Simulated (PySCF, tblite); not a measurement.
# C4H11GeNSi: geometry, infrared bands and NMR shifts

Aim: predict the infrared bands and NMR shifts of C4H11GeNSi (`C=C[C@@H]1[CH2][GeH2][NH][SiH2]1`).

Programs: tblite 0.8.0 and PySCF 2.14.0, with density-fitted response routines of our own. Each step states its level of theory. These are calculated values for one molecule in the gas phase, unless marked as measured. Atoms are numbered from 0 throughout.

### 1 The molecule as given

18 atoms, charge 0, multiplicity 1; geometry from: force field or distance geometry start.

Bonds of the start (Å): C0–C1 1.33, C1–C2 1.45, C2–C3 1.52, C3–Ge4 1.97, Ge4–N5 1.88, N5–Si6 1.81, Si6–C2 1.85, C0–H7 1.08, C0–H8 1.07, C1–H9 1.12, C2–H10 1.13, C3–H11 1.09, C3–H12 1.11, Ge4–H13 1.53, Ge4–H14 1.53, N5–H15 1.03, Si6–H16 1.47, Si6–H17 1.45.

### 2 Optimising the geometry with GFN2-xTB

What the job is given:

```
{"job": {"kind": "relax", "xc": "GFN2-xTB", "basis": "xTB"}, "charge": 0, "multiplicity": 1}
C      2.547600    -0.309400    -0.747700
C      1.828900    -0.544000     0.340800
C      0.465300    -0.089300     0.530800
C     -0.595200    -1.140900     0.253800
Ge    -2.174100    -0.104700     0.801800
N     -1.843800     1.469200    -0.177200
Si    -0.099300     1.258900    -0.607300
H      3.566300    -0.658600    -0.844700
H      2.083600     0.248900    -1.535900
H      2.351100    -1.128900     1.137300
H      0.280700     0.234400     1.592600
H     -0.649100    -1.354700    -0.812000
H     -0.479300    -2.043700     0.891200
H     -3.487400    -0.774000     0.385100
H     -2.018400     0.182300     2.297600
H     -2.398500     1.364100    -1.042700
H     -0.019600     0.891600    -2.029600
H      0.632200     2.505300    -0.445600
```

Launch:

```bash
OMP_NUM_THREADS=1 python probes_run.py task.json out
```

One launch serves the whole session: the jobs run in the order shown.

What it wrote:

```text
step      E/eV     max force
  0    -563.31432    2.219
  1    -563.48692    0.982
  2    -563.55852    0.846
  3    -563.62107    0.882
  4    -563.68222    0.910
  5    -563.73730    0.535
  6    -563.76856    0.416
  7    -563.80770    0.439
  8    -563.83563    0.512
  9    -563.86027    0.389
 10    -563.87914    0.365
 11    -563.89889    0.370
 12    -563.91900    0.342
 13    -563.93667    0.327
 14    -563.94902    0.403
 15    -563.95880    0.326
 16    -563.96759    0.234
 17    -563.97698    0.227
 18    -563.98512    0.229
 19    -563.99684    0.204
 20    -564.00573    0.200
 21    -564.01351    0.213
 22    -564.02056    0.213
 23    -564.02598    0.284
 24    -564.03009    0.232
 25    -564.03438    0.146
 26    -564.03807    0.174
 27    -564.03997    0.132
 28    -564.04216    0.079
 29    -564.04367    0.098
 30    -564.04548    0.108
 31    -564.04753    0.134
 32    -564.04964    0.132
 33    -564.05157    0.155
 34    -564.05340    0.093
 35    -564.05532    0.129
 36    -564.05748    0.121
 37    -564.05991    0.093
 38    -564.06182    0.094
 39    -564.06379    0.114
 40    -564.06581    0.103
 41    -564.06759    0.076
 42    -564.06920    0.111
 43    -564.07087    0.129
 44    -564.07274    0.112
 45    -564.07447    0.075
 46    -564.07582    0.084
 47    -564.07711    0.097
 48    -564.07870    0.107
 49    -564.08050    0.106
 50    -564.08220    0.099
 51    -564.08365    0.075
 52    -564.08486    0.069
 53    -564.08584    0.062
 54    -564.08668    0.067
 55    -564.08740    0.073
 56    -564.08808    0.071
 57    -564.08871    0.077
 58    -564.08934    0.061
 59    -564.08988    0.048
 60    -564.09026    0.035
 61    -564.09049    0.038
 62    -564.09075    0.032
 63    -564.09098    0.034
 64    -564.09124    0.037
 65    -564.09152    0.036
 66    -564.09183    0.033
 67    -564.09210    0.032
 68    -564.09234    0.030
 69    -564.09255    0.036
 70    -564.09275    0.036
 71    -564.09294    0.028
 72    -564.09312    0.032
 73    -564.09331    0.038
 74    -564.09354    0.059
 75    -564.09382    0.071
 76    -564.09409    0.061
 77    -564.09427    0.036
 78    -564.09437    0.025
 79    -564.09447    0.033
 80    -564.09462    0.040
 81    -564.09485    0.053
 82    -564.09513    0.049
 83    -564.09535    0.028
 84    -564.09552    0.032
 85    -564.09573    0.041
 86    -564.09605    0.051
 87    -564.09650    0.056
 88    -564.09695    0.039
 89    -564.09728    0.059
 90    -564.09756    0.040
 91    -564.09790    0.051
 92    -564.09844    0.046
 93    -564.09883    0.032
 94    -564.09906    0.036
 95    -564.09926    0.033
 96    -564.09957    0.042
 97    -564.09995    0.041
 98    -564.10033    0.044
 99    -564.10059    0.033
100    -564.10079    0.030
101    -564.10094    0.031
102    -564.10119    0.040
103    -564.10141    0.035
104    -564.10161    0.036
105    -564.10180    0.032
106    -564.10198    0.032
107    -564.10219    0.034
108    -564.10240    0.033
109    -564.10256    0.024
110    -564.10265    0.028
111    -564.10273    0.019
112    -564.10285    0.021
113    -564.10305    0.036
114    -564.10329    0.031
115    -564.10347    0.020
116    -564.10354    0.018
117    -564.10360    0.019
118    -564.10368    0.022
119    -564.10382    0.033
120    -564.10409    0.042
121    -564.10440    0.037
122    -564.10460    0.031
123    -564.10480    0.031
124    -564.10504    0.039
125    -564.10534    0.042
126    -564.10563    0.052
127    -564.10571    0.104
128    -564.10610    0.043
129    -564.10635    0.030
130    -564.10678    0.035
131    -564.10707    0.034
132    -564.10732    0.034
133    -564.10750    0.038
134    -564.10762    0.031
135    -564.10777    0.037
136    -564.10801    0.075
137    -564.10839    0.100
138    -564.10837    0.194
139    -564.10915    0.074
140    -564.10947    0.058
141    -564.10993    0.114
142    -564.11015    0.044
143    -564.11032    0.045
144    -564.11080    0.098
145    -564.11105    0.045
146    -564.11135    0.059
147    -564.11122    0.223
148    -564.11237    0.057
149    -564.11277    0.065
150    -564.11219    0.213
151    -564.11317    0.045
152    -564.11335    0.051
153    -564.11358    0.131
154    -564.11394    0.055
155    -564.11416    0.042
156    -564.11478    0.035
157    -564.11517    0.067
158    -564.11567    0.066
159    -564.11656    0.081
160    -564.11635    0.218
161    -564.11815    0.077
162    -564.11917    0.074
163    -564.12247    0.189
164    -564.12529    0.226
165    -564.13015    0.243
166    -564.13374    0.320
167    -564.13782    0.194
168    -564.11990    0.782
169    -564.14122    0.153
170    -564.14284    0.095
171    -564.14559    0.273
172    -564.14726    0.158
173    -564.14875    0.114
174    -564.15239    0.087
175    -564.15453    0.221
176    -564.15691    0.147
177    -564.16007    0.186
178    -564.16392    0.216
179    -564.16565    0.125
180    -564.16803    0.177
181    -564.16981    0.156
182    -564.17101    0.091
183    -564.17179    0.064
184    -564.17267    0.060
185    -564.17331    0.098
186    -564.17391    0.086
187    -564.17437    0.056
188    -564.17469    0.037
189    -564.17480    0.034
190    -564.17492    0.024
191    -564.17502    0.019
192    -564.17511    0.017
193    -564.17518    0.017
194    -564.17524    0.015
195    -564.17528    0.013
196    -564.17531    0.011
197    -564.17534    0.013
198    -564.17536    0.012
199    -564.17538    0.012
200    -564.17540    0.009
```

Relaxation path: (not every step is listed)

```
step  energy from step 0 (eV)  largest force (eV/Å)
   0                   0.0000                2.2185
   1                  -0.1726                0.9822
   2                  -0.2442                0.8457
   3                  -0.3068                0.8817
   4                  -0.3679                0.9097
   5                  -0.4230                0.5348
   6                  -0.4542                0.4156
   7                  -0.4934                0.4385
   8                  -0.5213                0.5117
  26                  -0.7237                0.1740
  44                  -0.7584                0.1117
  62                  -0.7764                0.0320
  80                  -0.7803                0.0399
  98                  -0.7860                0.0439
 116                  -0.7892                0.0184
 134                  -0.7933                0.0314
 152                  -0.7990                0.0510
 170                  -0.8285                0.0948
 188                  -0.8604                0.0372
 195                  -0.8610                0.0135
 196                  -0.8610                0.0112
 197                  -0.8610                0.0127
 198                  -0.8610                0.0124
 199                  -0.8611                0.0118
 200                  -0.8611                0.0093
```

Distances of close pairs at the start and the end, largest changes first:

```
  bond  before (Å)  after (Å)  change (Å)
N5–Si6       1.809      1.723      -0.086
C2–Si6       1.852      1.919      +0.067
Ge4–N5       1.883      1.829      -0.054
 C1–C2       1.450      1.484      +0.034
 C1–H9       1.118      1.084      -0.034
C2–H10       1.125      1.095      -0.031
N5–H15       1.033      1.004      -0.029
C3–H12       1.111      1.092      -0.019
```

The next job starts from the end point, and lists it.

### 3 Infrared spectrum with GFN2-xTB

What the job is given:

```
{"job": {"kind": "ir", "xc": "GFN2-xTB", "basis": "xTB"}, "charge": 0, "multiplicity": 1}
C      2.965705    -0.276769    -0.138417
C      1.724585    -0.648403    -0.400978
C      0.509772    -0.026481     0.181561
C     -0.500359    -1.075924     0.658488
Ge    -2.219275    -0.152023     0.947512
N     -1.936001     1.133393    -0.322697
Si    -0.375861     1.143708    -1.054943
H      3.816402    -0.740225    -0.609114
H      3.180874     0.515656     0.560306
H      1.540221    -1.447351    -1.109635
H      0.805660     0.587377     1.038363
H     -0.646404    -1.824650    -0.124944
H     -0.128007    -1.604761     1.538246
H     -3.492255    -0.904345     0.625558
H     -2.426246     0.515174     2.292120
H     -2.658585     1.750327    -0.648253
H     -0.383482     0.578731    -2.411385
H      0.214495     2.482884    -1.033444
```

What it wrote:

```text
mode    cm-1     km/mol
  1      63.9      0.10
  2      75.8      4.68
  3      89.2      0.44
  4     226.5      0.31
  5     262.3      7.34
  6     273.2     10.93
  7     299.1     34.47
  8     319.4     50.99
  9     399.7     20.52
 10     452.8      1.74
 11     512.8     26.43
 12     532.5     75.03
 13     551.1     39.87
 14     574.2     69.32
 15     595.2     11.84
 16     612.1     61.18
 17     658.7     33.69
 18     713.8     56.94
 19     728.1    431.23
 20     791.2    209.23
 21     807.7     12.79
 22     836.0    397.01
 23     876.6     20.28
 24     902.7    103.05
 25     950.9     10.04
 26    1019.0     12.28
 27    1046.9     21.35
 28    1079.4    159.90
 29    1080.0     25.99
 30    1115.3     51.80
 31    1205.7      6.02
 32    1219.2      3.01
 33    1284.0      3.24
 34    1311.1      3.84
 35    1421.5      8.69
 36    1463.5      1.21
 37    1703.1     35.53
 38    1865.4    341.69
 39    1915.0    598.98
 40    2197.0    408.87
 41    2251.6    302.51
 42    2924.1     24.06
 43    2931.9     76.53
 44    2954.3     31.34
 45    3036.1     49.78
 46    3093.4     27.36
 47    3117.6     66.41
 48    3494.1      1.81
```

The strongest bands and the atoms that carry them (share of the mass-weighted mode):

```
cm⁻¹  km/mol                                  atoms
 728   431.2  H16 27 %, H17 24 %, N5 12 %, Si6 12 %
 791   209.2                     H17 46 %, H16 46 %
 836   397.0                     H13 46 %, H14 44 %
1079   159.9                      H15 66 %, N5 23 %
1865   341.7                     H14 61 %, H13 38 %
1915   599.0                     H13 61 %, H14 37 %
2197   408.9                               H16 93 %
2252   302.5                               H17 93 %
```

### 4 NMR shieldings: PBE0/pcSseg-1

Settings changed since step 3:

```diff
@@ -1,2 +1,2 @@
-{"job": {"kind": "ir", "xc": "GFN2-xTB", "basis": "xTB"}, "charge": 0, "multiplicity": 1}
+{"job": {"kind": "nmr", "xc": "PBE0", "basis": "pcSseg-1"}, "charge": 0, "multiplicity": 1}
 C      2.965705    -0.276769    -0.138417
```

With the program's defaults for keys left out, this is: GIAO PBE0/pcSseg-1 NMR shielding, non-relativistic, gas phase.

What it wrote:

```text
coarse grid: 66864 points
cycle   1  E = -2579.2905082022  dE =  7.947e-02  |g| = 1.004e+00  |ddm| = 3.966e+00
cycle   2  E = -2579.2001036651  dE =  9.040e-02  |g| = 1.158e+00  |ddm| = 1.387e+00
cycle   3  E = -2579.3961509540  dE = -1.960e-01  |g| = 1.719e-01  |ddm| = 9.757e-01
cycle   4  E = -2579.4019435254  dE = -5.793e-03  |g| = 6.581e-02  |ddm| = 2.016e-01
cycle   5  E = -2579.4027291963  dE = -7.857e-04  |g| = 8.696e-03  |ddm| = 6.035e-02
cycle   6  E = -2579.4027443938  dE = -1.520e-05  |g| = 3.827e-03  |ddm| = 9.970e-03
cycle   7  E = -2579.4027476603  dE = -3.267e-06  |g| = 1.095e-03  |ddm| = 3.645e-03
final grid: 139880 points
cycle   8  E = -2579.4026610270  dE =  4.222e-07  |g| = 1.794e-03  |ddm| = 3.684e-03
cycle   9  E = -2579.4026592849  dE =  1.742e-06  |g| = 3.174e-03  |ddm| = 4.306e-03
cycle  10  E = -2579.4026618448  dE = -2.560e-06  |g| = 1.322e-04  |ddm| = 2.718e-03
cycle  11  E = -2579.4026618489  dE = -4.120e-09  |g| = 3.230e-05  |ddm| = 1.599e-04
cycle  12  E = -2579.4026618490  dE = -1.046e-10  |g| = 3.146e-06  |ddm| = 1.917e-05
converged SCF energy = -2579.4026618490

GIAO shielding tensors (ppm)
atom      isotropic    diamagn.    paramagn.     s11        s22        s33       span
  0 C       69.528     252.855    -183.327    -40.974     91.840    157.719    198.694
  1 C       36.298     254.829    -218.530    -83.472     49.939    142.428    225.900
  2 C      151.476     252.575    -101.099    134.005    143.003    177.419     43.414
  3 C      168.141     250.044     -81.903    150.632    167.924    185.868     35.237
  4 Ge    1373.389    2755.014   -1381.625   1259.487   1344.147   1516.533    257.046
  5 N      267.860     326.047     -58.187    232.303    248.629    322.646     90.343
  6 Si     371.682     880.762    -509.080    332.900    354.723    427.423     94.522
  7 H       26.594      28.366      -1.772     23.347     25.312     31.124      7.777
  8 H       26.355      31.635      -5.280     22.755     25.297     31.011      8.256
  9 H       25.664      31.624      -5.959     22.984     24.476     29.533      6.549
 10 H       29.413      34.575      -5.162     25.549     28.037     34.654      9.105
 11 H       30.455      31.593      -1.137     25.385     28.783     37.198     11.813
 12 H       30.121      30.657      -0.536     25.159     27.736     37.467     12.308
 13 H       26.539      28.315      -1.776     19.791     21.031     38.796     19.005
 14 H       26.598      28.754      -2.156     19.818     21.105     38.870     19.052
 15 H       32.542      30.952       1.590     21.898     28.297     47.431     25.533
 16 H       27.020      30.169      -3.149     23.318     24.669     33.073      9.755
 17 H       26.863      30.162      -3.299     23.315     24.535     32.739      9.425
```

Wall time 2.5 min (1 thread of AMD EPYC, shared host); peak memory 1 GiB.

The references, computed at this level on geometries of the same kind, shield at (ppm): ¹H TMS 31.72, ¹³C TMS 186.9, ²⁹Si TMS 349.2, ¹⁵N NH3 267.7, ⁷³Ge GeMe4 1331. Their shielding less the atom's gives the shift. The references are single molecules in the gas phase, so shifts against H2O, NH3, PH3, H3PO4 or CFCl3 are not on the usual liquid scales and can be off by tens of ppm.

```
atoms                                                    environment  σ (ppm)  δ (ppm)
   C1                                                      alkene CH     36.3    150.6
   C0                                           terminal =CH2 carbon     69.5    117.4
   C2                                    allylic sp3 CH bonded to Si    151.5     35.4
   C3                                           sp3 CH2 bonded to Ge    168.1     18.8
   H9                                       hydrogen on an alkene CH    25.66     6.05
   H8                             hydrogen on a terminal =CH2 carbon    26.35     5.36
  H13   hydrogen on a germanium bonded to C, N, in a 5-membered ring    26.54     5.18
   H7                             hydrogen on a terminal =CH2 carbon    26.59     5.12
  H14   hydrogen on a germanium bonded to C, N, in a 5-membered ring    26.60     5.12
  H17     hydrogen on a silicon bonded to C, N, in a 5-membered ring    26.86     4.85
  H16     hydrogen on a silicon bonded to C, N, in a 5-membered ring    27.02     4.70
  H10                     hydrogen on an allylic sp3 CH bonded to Si    29.41     2.30
  H12                            hydrogen on an sp3 CH2 bonded to Ge    30.12     1.60
  H11                            hydrogen on an sp3 CH2 bonded to Ge    30.46     1.26
  H15  hydrogen on a nitrogen bonded to Ge, Si, in a 5-membered ring    32.54    -0.82
  Ge4            germanium bonded to C, N, 2 H, in a 5-membered ring     1373      -42
   N5             nitrogen bonded to Ge, Si, H, in a 5-membered ring    267.9     -0.1
  Si6              silicon bonded to C, N, 2 H, in a 5-membered ring    371.7    -22.5
```

The run also stored atomic charges by several schemes (e):

```
atoms  Mulliken    IAO  Hirshfeld  ESP fit
   C0     -0.14  -0.34      -0.12    -0.45
   C1     -0.17  -0.12      -0.04    -0.21
   C2     -0.53  -0.37      -0.11     0.10
   C3     -0.43  -0.49      -0.14    -0.46
  Ge4      0.64   0.75       0.38     0.49
   N5     -0.87  -0.91      -0.34    -0.83
  Si6      0.84   0.89       0.35     0.51
```

Mayer bond orders: C0–C1 1.98, C1–C2 1.00, C2–C3 0.98, C3–Ge4 0.96, Ge4–N5 0.84, N5–Si6 1.01, Si6–C2 0.83.

Ring of atoms C2, C3, Ge4, N5, Si6: NICS(0) -5.8, NICS(1) -3.1, NICS(1)zz -0.5 ppm (means of both faces).

The fields below are evaluated on a grid from the run's orbitals.

Frontier orbitals at PBE0/pcSseg-1, with the share of their density that lies nearest to each atom:

```
orbital  energy (eV)                                            lies on
   HOMO        -6.91                           N5 44 %; H16 8 %; C0 8 %
   LUMO         0.35  C0, C1 about 26 % each; H7, H8, H9 about 7 % each
```

ELF in a plane through or near 9 of the atoms.

Ten even steps from '0' (0.00) to '9' (1.00):
```
0000000000000000000000000000
0000000000000000000000000000
0000000000000000000000000000
0000000000000120000000000000
0000000000005997100000000000
0000000010007999310011100000
0000001354004998542245400000
0000123577401522822168720000
0003898688675876826637620000
0007999367291162213223200000
0005999478584471165420000000
0000355577437942633720000000
0000002463013073753984000000
0000000110014331357998000000
0000000000037974214896000000
0000000000038996100110000000
0000000000014763000000000000
0000000000000000000000000000
0000000000000000000000000000
0000000000000000000000000000
```
The map spans 13.1 Å across and 10.4 Å up, centred on the molecule. Atoms in the plane (x, y in Å): C0 (-3.0, 0.1), C2 (-0.5, 0.1), C3 (0.5, 1.3), Ge4 (2.3, 0.7), N5 (2.0, -1.1), Si6 (0.4, -1.5), H7 (-3.9, 0.2), H12 (0.2, 2.2), H15 (2.7, -1.8).

On the surface of density 0.002 e/bohr³ the electrostatic potential runs from -0.73 V near N5 to 1.31 V near H15.

### 5 Outcome

```
                                 quantity                                                                  value
strongest single infrared mode (GFN2-xTB)                                                  1915 cm⁻¹, 599 km/mol
             zero-point energy (GFN2-xTB)                                                          82.7 kcal/mol
   ¹³C shifts against TMS (PBE0/pcSseg-1)                                           150.6, 117.4, 35.4, 18.8 ppm
    ¹H shifts against TMS (PBE0/pcSseg-1)  6.05, 5.36, 5.18, 5.12, 5.12, 4.85, 4.70, 2.30, 1.60, 1.26, -0.82 ppm
⁷³Ge shifts against GeMe4 (PBE0/pcSseg-1)                                                                -42 ppm
   ¹⁵N shifts against NH3 (PBE0/pcSseg-1)                                                               -0.1 ppm
  ²⁹Si shifts against TMS (PBE0/pcSseg-1)                                                              -22.5 ppm
    surface potential, least and greatest                                                     -0.73 V and 1.31 V
```

Over 200 steps the energy fell by 0.861 eV; of the close pairs, N5–Si6 changed most, 1.809 to 1.723 Å. All 48 modes are real, so the xTB geometry is a minimum. The strongest single mode, at 1915 cm⁻¹, moves mainly H13 and H14. GFN2-xTB is a fitted tight-binding method: band positions and strengths are rough. Its intensities can rank the bands wrongly. The most deshielded carbon is C1 (alkene CH), at 150.6 ppm: an sp2 carbon of a C=C bond. H9 (hydrogen on an alkene CH) lies farthest downfield among hydrogen, at 6.05 ppm; a vinylic proton, deshielded by the sp2 carbon and the C=C anisotropy. At PBE0/pcSseg-1: The widest tensor belongs to Ge4: span 257 ppm, with a paramagnetic part of -1382 ppm. Spin-orbit coupling is left out, which matters for shieldings and couplings at and beside the heavy atoms.
